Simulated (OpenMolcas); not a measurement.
# Pd²⁺ among point charges: CASSCF levels and susceptibility

Aim: the splitting of the states of Pd²⁺ in the field of 5 point charges, its lowest levels with spin-orbit coupling and its magnetic susceptibility.

The numbers are computed with OpenMolcas 26.06 (state-averaged CASSCF, spin-orbit coupling by RASSI with atomic mean-field integrals), except any that are marked as measured or tabulated.

1 further run of the same task is left out (it didn't finish).

### 1 The atom as given

* Species: Pd²⁺ (palladium, Z = 46, 44 electrons)
* Basis: ANO-RCC-VTZP [7s6p4d2f1g], 68 functions
* Scalar Hamiltonian: DKH2, point nucleus
* Inactive shells: 1s 2s 2p 3s 3p 3d 4s 4p
* Active space: 8 electrons in 5 orbitals (4d)
* Some configurations of this space: 4d8
* Orbitals: optimised for each spin and parity, averaged over all roots

The outer shells:

4d8
```
4d [↑↓][↑↓][↑↓][↑ ][↑ ]
```

The ion sits among 5 point charges of -2 e arranged as a trigonal bipyramid (D3h), 2.17 Å from the ion. The active orbitals were held to one l.

The work runs as a chain of OpenMolcas steps in one folder; each step below is one input file. Labels, J, g values, rates, χT and fits are worked out afterwards by a script from the matrices that RASSI stores.

### 2 Basis and integrals

Contents of a.inp:

```
&GATEWAY
Coord
1

Pd 0.0 0.0 0.0
Basis=ANO-RCC-VTZP
Group=NoSym
NoMove
AngMom=0.0 0.0 0.0
AMFI
XField
5 Angstrom 0
2.170000 0.000000 0.000000 -2.000000
-1.085000 1.879275 0.000000 -2.000000
-1.085000 -1.879275 0.000000 -2.000000
0.000000 0.000000 2.170000 -2.000000
0.000000 0.000000 -2.170000 -2.000000
&SEWARD
```

On the command line:

```console
> OMP_NUM_THREADS=1 MOLCAS_MEM=1689 MOLCAS_PROJECT=a pymolcas a.inp > a.log
```

What it wrote:

```text
Basis set label: PD.ANO-RCC...7S6P4D2F1G.

      Electronic valence basis set:
      ------------------
      Associated Effective Charge  46.000000 au
      Associated Actual Charge     46.000000 au
      Nuclear Model: Point charge

      Shell  nPrim  nBasis  Cartesian Spherical Contaminant
         s      21       7        X
         p      18       6        X
         d      13       4                 X
         f       6       2                 X
         g       4       1                 X
                  Relativistic Douglas-Kroll-Hess integrals:
                    - DKH order of Hamiltonian: 2
                    - DKH order of Properties : 0
                  Atomic mean-field integrals
```

### 3 CASSCF: triplets, 10 roots

Contents of a.inp:

```
&RASSCF
FileOrb=start.orb
Symmetry=1
Spin=3
nActEl=8 0 0
Inactive=18
Ras2=5
CIRoot=10 10 1
SDav=10
CIMx=300
Iter=120 100
PrWF=0.3
OrbListing=Nothing
MaxOrb=0
SupSym
1
20 10 11 12 13 14 19 20 21 22 23 36 37 38 39 40 41 42 43 44 45
>>> COPY $Project.JobIph JOB001
```

start.orb holds the contracted functions of the basis, ordered by shell, or the orbitals of the step before.

What it wrote, cut to the lines that bear on the results:

```text
[...]
      Number of active orbitals                  5
[...]
      Spin quantum number                      1.0
[...]
      Active orbitals                            5
[...]
      Number of CSFs                            10
      Number of root(s) required                10
[...]
      Convergence after  8 iterations
[...]
      Natural orbitals and occupation numbers for root  1
      sym 1:   1.000000   2.000000   1.000000   2.000000   2.000000
      Natural orbitals and occupation numbers for root  2
      sym 1:   2.000000   2.000000   1.000000   2.000000   1.000000
      Natural orbitals and occupation numbers for root  3
      sym 1:   1.812426   1.187574   2.000000   1.812426   1.187574
::    RASSCF root number  1 Total energy:  -5045.94019082
::    RASSCF root number  2 Total energy:  -5045.94019081
::    RASSCF root number  3 Total energy:  -5045.92649869
[...]
::    RASSCF root number  7 Total energy:  -5045.91124951
::    RASSCF root number  8 Total energy:  -5045.86089107
::    RASSCF root number  9 Total energy:  -5045.86089107
::    RASSCF root number 10 Total energy:  -5045.84602973
```

### 4 CASSCF: singlets, 15 roots

Contents of a.inp:

```
&RASSCF
FileOrb=start.orb
Symmetry=1
Spin=1
nActEl=8 0 0
Inactive=18
Ras2=5
CIRoot=15 15 1
SDav=15
CIMx=300
Iter=120 100
PrWF=0.3
OrbListing=Nothing
MaxOrb=0
SupSym
1
20 10 11 12 13 14 19 20 21 22 23 36 37 38 39 40 41 42 43 44 45
>>> COPY $Project.JobIph JOB002
```

What it wrote, cut to the lines that bear on the results:

```text
[...]
      Number of active orbitals                  5
[...]
      Spin quantum number                      0.0
[...]
      Active orbitals                            5
[...]
      Number of CSFs                            15
      Number of root(s) required                15
[...]
      Convergence after  7 iterations
[...]
      Natural orbitals and occupation numbers for root  1
      sym 1:   1.999975   1.999975   1.797672   0.404707   1.797672
      Natural orbitals and occupation numbers for root  2
      sym 1:   1.852572   1.852572   1.147428   1.147428   2.000000
      Natural orbitals and occupation numbers for root  3
      sym 1:   1.147428   1.852572   2.000000   1.852572   1.147428
::    RASSCF root number  1 Total energy:  -5045.88744173
::    RASSCF root number  2 Total energy:  -5045.87599316
::    RASSCF root number  3 Total energy:  -5045.87599316
[...]
::    RASSCF root number 12 Total energy:  -5045.82573099
::    RASSCF root number 13 Total energy:  -5045.82402089
::    RASSCF root number 14 Total energy:  -5045.82402089
::    RASSCF root number 15 Total energy:  -5045.70504027
```

### 5 RASSI: spin-orbit coupling between the states

Contents of a.inp:

```
&RASSI
NrOfJobIphs=2 10 15
1 2 3 4 5 6 7 8 9 10
1 2 3 4 5 6 7 8 9 10 11 12 13 14 15
IphNames
JOB001
JOB002
EJob
SpinOrbit
DIPRint=1.0
SOCoupling=1000.0
Subsets=2
Property=9
'ANGMOM' 1 'ANGMOM' 2 'ANGMOM' 3 'MLTPL  1' 1 'MLTPL  1' 2 'MLTPL  1' 3
'AMFI' 1 'AMFI' 2 'AMFI' 3
SOProperty=3
'ANGMOM' 1 'ANGMOM' 2 'ANGMOM' 3
```

What it wrote:

```text
SPIN-FREE ENERGIES:
  (Shifted by EMIN (a.u.) =      -5045.9401908179)

 SF State       Relative EMIN(au)   Rel lowest level(eV)    D:o, cm**(-1)      L_eff

     1             0.0000000000        0.0000000000              0.0000         3.0
     2             0.0000000031        0.0000000851              0.0007         3.0
     3             0.0136921319        0.3725818886           3005.0756         2.9
     4             0.0136921327        0.3725819121           3005.0758         2.9
     5             0.0284611412        0.7744671068           6246.4985         3.0
     6             0.0289413118        0.7875332132           6351.8837         3.0
     7             0.0289413118        0.7875332132           6351.8837         3.0
    11             0.0527490881        1.4353758109          11577.0867         2.8
    12             0.0641976575        1.7469072549          14089.7572         2.3
    13             0.0641976600        1.7469073219          14089.7578         2.3
    14             0.0741564263        2.0178991590          16275.4543         2.7
    15             0.0741564271        2.0178991801          16275.4545         2.7
     8             0.0792997465        2.1578560321          17404.2826         1.2
     9             0.0792997482        2.1578560762          17404.2830         1.2
    10             0.0941610893        2.5622537715          20665.9704         1.0
    16             0.0964150436        2.6235869905          21160.6561         3.5
    17             0.0964150451        2.6235870327          21160.6565         3.5
    18             0.0998501903        2.7170620961          21914.5837         3.4
    19             0.1063016937        2.8926164458          23330.5250         3.8
    20             0.1063016937        2.8926164458          23330.5250         3.8
    21             0.1144598258        3.1146105292          25121.0281         4.0
    22             0.1144598258        3.1146105292          25121.0281         4.0
    23             0.1161699288        3.1611448037          25496.3523         4.0
    24             0.1161699288        3.1611448037          25496.3523         4.0
    25             0.2351505460        6.3987723338          51609.5794         0.2
     Dipole printing threshold changed to   1.00000000E+00

++ Dipole transition strengths (spin-free states):
   -----------------------------------------------
     for osc. strength at least  1.00000000E+00

  ( Max oscillator strength is only    8.4186230897877082E-036 )
--
Eigenvalues of complex Hamiltonian:
   -----------------------------------
  (Shifted by EMIN (a.u.) =      -5045.9401908179)

 SO State       Relative EMIN(au)   Rel lowest level(eV)    D:o, cm**(-1)     J-value

     1            -0.0081638126        0.0000000000              0.0000         2.7
     2            -0.0081638126        0.0000000000              0.0000         2.7
     3            -0.0050827920        0.0838388418            676.2059         3.3
     4            -0.0050827893        0.0838389144            676.2064         3.3
     5             0.0006442467        0.2396795041           1933.1456         3.5
     6             0.0006442472        0.2396795167           1933.1457         3.5
     7             0.0084483038        0.4520387149           3645.9381         3.7
     8             0.0133117138        0.5843788439           4713.3332         2.3
     9             0.0133117142        0.5843788535           4713.3333         2.3
    10             0.0145847269        0.6190192950           4992.7273         2.7
    11             0.0145847271        0.6190192988           4992.7274         2.7
    12             0.0171025337        0.6875323075           5545.3220         2.9
    13             0.0182464535        0.7186599497           5796.3834         1.6
    14             0.0182464535        0.7186599497           5796.3834         1.6
    15             0.0298523627        1.0344728294           8343.5861         1.6
    16             0.0298523627        1.0344728294           8343.5861         1.6
    17             0.0314432515        1.0777631178           8692.7458         2.5
    18             0.0314432517        1.0777631233           8692.7458         2.5
    19             0.0317169069        1.0852096609           8752.8062         2.4
    20             0.0367148890        1.2212116820           9849.7365         1.4
    21             0.0367148896        1.2212116995           9849.7366         1.4
    22             0.0555577722        1.7339526550          13985.2713         2.7
    23             0.0625971680        1.9255043736          15530.2401         1.3
    24             0.0625971686        1.9255043909          15530.2403         1.3
    25             0.0683461733        2.0819427778          16792.0009         2.0
    26             0.0683461744        2.0819428082          16792.0012         2.0
    27             0.0809465679        2.4248169808          19557.4679         1.8
    28             0.0811746067        2.4310222333          19607.5166         1.3
    29             0.0811746078        2.4310222637          19607.5169         1.3
    30             0.0827287040        2.4733113742          19948.6016         1.2
    31             0.0831655058        2.4851973591          20044.4685         2.5
    32             0.0831655065        2.4851973781          20044.4686         2.5
    33             0.0928658355        2.7491567768          22173.4448         1.7
    34             0.0941428063        2.7839049205          22453.7075         2.0
    35             0.0941428066        2.7839049300          22453.7075         2.0
    36             0.1006982285        2.9622870461          23892.4563         2.6
    37             0.1006982291        2.9622870645          23892.4565         2.6
    38             0.1035983823        3.0412042519          24528.9665         3.0
    39             0.1070995605        3.1364761657          25297.3863         3.3
    40             0.1070995606        3.1364761670          25297.3863         3.3
    41             0.1148732310        3.3480085146          27003.5098         2.9
Weights of the five most important spin-orbit-free states for each spin-orbit state.

 SO State  Total energy (au)           Spin-free states, spin, and weights
 -------------------------------------------------------------------------------------------------------
    1        -0.008164       1 1.0  0.4851    2 1.0  0.4851    7 1.0  0.0239    6 1.0  0.0031   21 0.0  0.0025
    2        -0.008164       1 1.0  0.4851    2 1.0  0.4851    6 1.0  0.0239    7 1.0  0.0031   22 0.0  0.0025
    3        -0.005083       1 1.0  0.7857    3 1.0  0.0976    4 1.0  0.0976    7 1.0  0.0066    6 1.0  0.0066
    4        -0.005083       2 1.0  0.7857    3 1.0  0.0976    4 1.0  0.0976    6 1.0  0.0066    7 1.0  0.0066
    5         0.000644       3 1.0  0.3322    2 1.0  0.3121    1 1.0  0.3121    5 1.0  0.0358   15 0.0  0.0067
    6         0.000644       4 1.0  0.3322    2 1.0  0.3121    1 1.0  0.3121    5 1.0  0.0358   14 0.0  0.0067
    7         0.008448       3 1.0  0.3667    4 1.0  0.3667    5 1.0  0.2357   11 0.0  0.0298   18 0.0  0.0007
    8         0.013312       4 1.0  0.3984    3 1.0  0.3984    1 1.0  0.1872   13 0.0  0.0092    7 1.0  0.0020
    9         0.013312       3 1.0  0.3984    4 1.0  0.3984    2 1.0  0.1872   12 0.0  0.0092    6 1.0  0.0020
   10         0.014585       3 1.0  0.4788    2 1.0  0.1779    1 1.0  0.1779    5 1.0  0.1562   16 0.0  0.0061
   11         0.014585       4 1.0  0.4788    2 1.0  0.1779    1 1.0  0.1779    5 1.0  0.1562   17 0.0  0.0061
   12         0.017103       4 1.0  0.5000    3 1.0  0.5000    8 1.0  0.0000    9 1.0  0.0000    7 1.0  0.0000
```

These steps: 6.1 s of run time, 1 thread of Arm Neoverse V2, shared host.

Spin-free states, with their symmetry labels:

| state | degeneracy | E (cm-1) | free-ion L (%) |
| --- | --- | --- | --- |
| 3E | 2 | 0 | F (100) |
| 3E | 2 | 3005 | F (95) |
| 3A2 | 1 | 6246 | F (100) |
| triplet | 2 | 6352 | F (100) |
| 1A1 | 1 | 11577 | D (67) |
| 1E | 2 | 14090 | D (90) |
| 1E | 2 | 16275 | D (72) |
| 3E | 2 | 17404 | P (95) |
| 3A2 | 1 | 20666 | P (100) |
| 1E | 2 | 21161 | G (72) |
| 1A1 | 1 | 21915 | G (67) |
| 1E | 2 | 23331 | G (90) |
| singlet | 2 | 25121 | G (100) |
| 1E | 2 | 25496 | G (100) |
| 1A1 | 1 | 51610 | S (99) |

With spin-orbit coupling:

```csv
E (cm-1),Degeneracy,Label,2S+1,g
0.0,2,,3,0.00 0.00 7.94
676.2,2,E,3,0.00 0.00 4.37
1933,2,E,3,0.00 0.00 0.82
3646,1,A1,3,
4713,2,E,3,0.00 0.00 5.59
4993,2,E,3,0.00 0.00 1.60
5545,1,A2,3,
5796,2,E,3,0.00 0.00 10.00
8344,2,,3,0.00 0.00 6.06
8693,2,E,3,0.00 0.00 3.57
8753,1,A1,3,
9850,2,E,3,0.00 0.00 2.26
13985,1,A1,1,
15530,2,E,1,0.00 0.00 4.36
16792,2,E,1,0.00 0.00 2.14
19557,1,A1,3,
19608,2,E,3,0.00 0.00 5.42
19949,1,A2,3,
20044,2,E,3,0.00 0.00 2.01
22173,1,A1,3,
22454,2,E,3,0.00 0.00 3.30
23892,2,E,1,0.00 0.00 2.56
24529,1,A1,1,
25297,2,E,1,0.00 0.00 4.01
```

Labels of spin-orbit levels are those of the rotation subgroup (D3 for D3h). Principal g values are given for doublets only; a zero marks a field direction without first-order Zeeman splitting.

Powder χT (cm³ K/mol): 1.98 at 2 K, 1.99 at 5 K, 2.00 at 10 K, 2.02 at 20 K, 2.10 at 50 K, 2.22 at 100 K, 2.34 at 150 K, 2.45 at 200 K, 2.55 at 250 K, 2.63 at 300 K.

Orbitals of the lowest block (energies include the constant potential of the surroundings):

| shell | space | energy (hartree) | mean occupation | ⟨r²⟩ (bohr²) |
| --- | --- | --- | --- | --- |
| 1s | inactive | -897.5684 | 2.000 | 0.00133 |
| 2s | inactive | -132.8881 | 2.000 | 0.0224 |
| 2p | inactive | -118.8220 | 6.000 | 0.0177 |
| 3s | inactive | -24.0717 | 2.000 | 0.163 |
| 3p | inactive | -19.3146 | 6.000 | 0.165 |
| 3d | inactive | -11.7400 | 10.000 | 0.151 |
| 4s | inactive | -2.3634 | 2.000 | 1.02 |
| 4p | inactive | -0.9054 | 6.000 | 1.23 |
| 4d | RAS2 |  | 8.000 | 2.24 |

### 6 What came out

| quantity | value |
| --- | --- |
| method | CASSCF |
| spin-free ground state | 3E, 2-fold in its orbital part |
| first state of the same spin within the active space | 3E at 3010 cm⁻¹ |
| lowest level | 2-fold, g = 0.00, 0.00, 7.94 |
| next level | 676.2 cm⁻¹ |
| χT at 300 K | 2.63 cm³ K/mol |
| effective moment at 300 K | 4.59 μB |

**Reading.** The spin-free ground state (3E) comes to 100 % from free-ion F terms and keeps the highest spin of the shell. χT at 300 K is 2.63, against 1.00 cm³ K/mol for the spin alone, so orbital moment adds to it. The field of point charges can differ much from that of real complexes. Point charges carry no covalency, so the field is a model and not that of real ligands.
